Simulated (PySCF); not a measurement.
# doublet [SiBrCl3]+ at 6 levels

Aim: a comparison of 6 runs (UHF/3-21G, U-wB97X/cc-pVDZ, UB3LYP/cc-pVDZ, UBHLYP/cc-pVDZ, UCAM-B3LYP/cc-pVDZ, UB3LYP/6-31G*) of doublet [SiBrCl3]+. Input form: a Python script.

Program for the calculation: PySCF 2.14.0.

16 further runs of the same task are left out: 14 that didn't finish, 2 set aside as unsound or not needed.

## Step 1: The system as given

The species is [SiBrCl3]+ (5 atoms), meant as a doublet with charge +1. As SMILES of the parent species, `Cl[Si](Cl)(Cl)Br`. The coordinates come from a PBE0-D4/def2-TZVP relaxation. That shape belongs to the parent species and isn't relaxed for this state.

Bond lengths: Cl1–Si2 2.023 Å, Si2–Cl3 2.023 Å, Si2–Cl4 2.023 Å, Si2–Br5 2.188 Å. Angles: Cl1–Si2–Cl3 109.3°, Cl1–Si2–Cl4 109.3°, Cl1–Si2–Br5 109.7°, Cl3–Si2–Cl4 109.3°, Cl3–Si2–Br5 109.7°, Cl4–Si2–Br5 109.7°.

## Step 2: A single-point energy at UHF/3-21G (run 1)

The input, job.py:

```python
from pyscf import gto

mol = gto.M(
    atom='''
Cl  -0.852900  -0.217700   1.821600
Si   0.003400  -0.042600  -0.003200
Cl   1.690500  -1.158200  -0.059200
Cl  -1.285700  -0.709700  -1.412800
Br   0.494400   2.054400  -0.387900
''',
    spin=1,
    charge=1,
    verbose=3,
    basis='3-21g',
    max_memory=1860,
)

mf = mol.UHF()
mf.conv_tol = 1e-10
mf.kernel()
if not mf.converged:
    mf = mf.newton().run(mf.mo_coeff, mf.mo_occ)

energy = mf.e_tot
print('E = %.10f Eh' % energy)
```

Launch:

```bash
OMP_NUM_THREADS=1 python job.py
```

Log:

```text
converged SCF energy = -4219.05450425421  <S^2> = 0.75265919  2S+1 = 2.0026574
E = -4219.0545042542 Eh
```

Wall time 2.6 s (1 thread of Arm Neoverse N1, shared host); peak memory 0.15 GiB.

## Step 3: The energy at U-wB97X/cc-pVDZ (run 2)

The input, input.py:

```python
from pyscf import gto, dft

mol = gto.M(
    atom='''
Cl    -1.611747    -0.411393     3.442325
Si     0.006425    -0.080502    -0.006047
Cl     3.194582    -2.188681    -0.111872
Cl    -2.429621    -1.341139    -2.669805
Br     0.934281     3.882253    -0.733025
''',
    unit='bohr',
    verbose=3,
    max_memory=1860,
    basis='cc-pvdz',
    charge=1,
    spin=1,
)

mf = dft.UKS(mol)
mf.xc = 'wb97x'
mf.conv_tol = 1e-10
mf.grids.level = 5
mf.kernel()
if not mf.converged:
    mf = mf.newton().run(mf.mo_coeff, mf.mo_occ)

etot = mf.e_tot
print('E = %.10f Eh' % etot)
```

Launch:

```bash
OMP_NUM_THREADS=1 python input.py
```

Log:

```text
converged SCF energy = -4244.02063450376  <S^2> = 0.75569759  2S+1 = 2.0056895
E = -4244.0206345038 Eh
```

Run time: 3.1 min. Hardware: 1 thread of Arm Neoverse N1, shared host; peak memory 0.57 GiB.

Runs 3 to 5 aren't shown in full; the table further down has their settings and results.

## Step 4: A single-point energy at UB3LYP/6-31G(d) (spherical functions) (run 6)

The input, run.py:

```python
from pyscf import gto, dft

system = gto.M(
    atom='''
Cl    -1.611747    -0.411393     3.442325
Si     0.006425    -0.080502    -0.006047
Cl     3.194582    -2.188681    -0.111872
Cl    -2.429621    -1.341139    -2.669805
Br     0.934281     3.882253    -0.733025
''',
    verbose=3,
    spin=1,
    basis='6-31g*',
    max_memory=1860,
    charge=1,
    unit='bohr',
)

mf = dft.UKS(system, xc='b3lyp')
mf.grids.level = 5
mf.conv_tol = 1e-10
mf.kernel()
if not mf.converged:
    mf = mf.newton().run(mf.mo_coeff, mf.mo_occ)

e_final = mf.e_tot
print('E(%s) = %.9f' % ('B3LYP', e_final))
```

Launch:

```bash
OMP_NUM_THREADS=1 python run.py
```

Log:

```text
WARN: HOMO -0.336554666881941 >= LUMO -0.336554666881943

converged SCF energy = -4243.72682587844  <S^2> = 0.75306394  2S+1 = 2.0030616
E(B3LYP) = -4243.726825878
```

Wall time 2.5 min (1 thread of Arm Neoverse N1, shared host); peak memory 0.6 GiB.

## Step 5: The series

```tsv
run	level	integration grid	energy (Eh)	HOMO energy (eV)	LUMO energy (eV)	⟨S²⟩	wall time
1	UHF/3-21G	–	-4219.054504	-18.09	-10.16	0.753	2.6 s
2	U-wB97X/cc-pVDZ	5	-4244.020635	-16.64	-11.67	0.756	3.1 min
3	UB3LYP/cc-pVDZ	5	-4244.101974	-14.24	-13.16	0.753	2.8 min
4	UBHLYP/cc-pVDZ	5	-4244.002463	-15.49	-12.62	0.757	2.5 min
5	UCAM-B3LYP/cc-pVDZ	5	-4244.173939	-15.64	-12.42	0.755	3.6 min
6	UB3LYP/6-31G* (spherical functions)	5	-4243.726826	-14.35	-13.26	0.753	2.5 min
```

## Step 6: Summary of results

```
                                 quantity           value
                      run 6: total energy  -4243.72683 Eh
run 6: HOMO energy (highest over α and β)       -14.35 eV
 run 6: LUMO energy (lowest over α and β)       -13.26 eV
                              run 6: ⟨S²⟩           0.753
```

Totals of different functionals can't be ranked against each other. All runs together took 15 min, the longest 3.6 min.
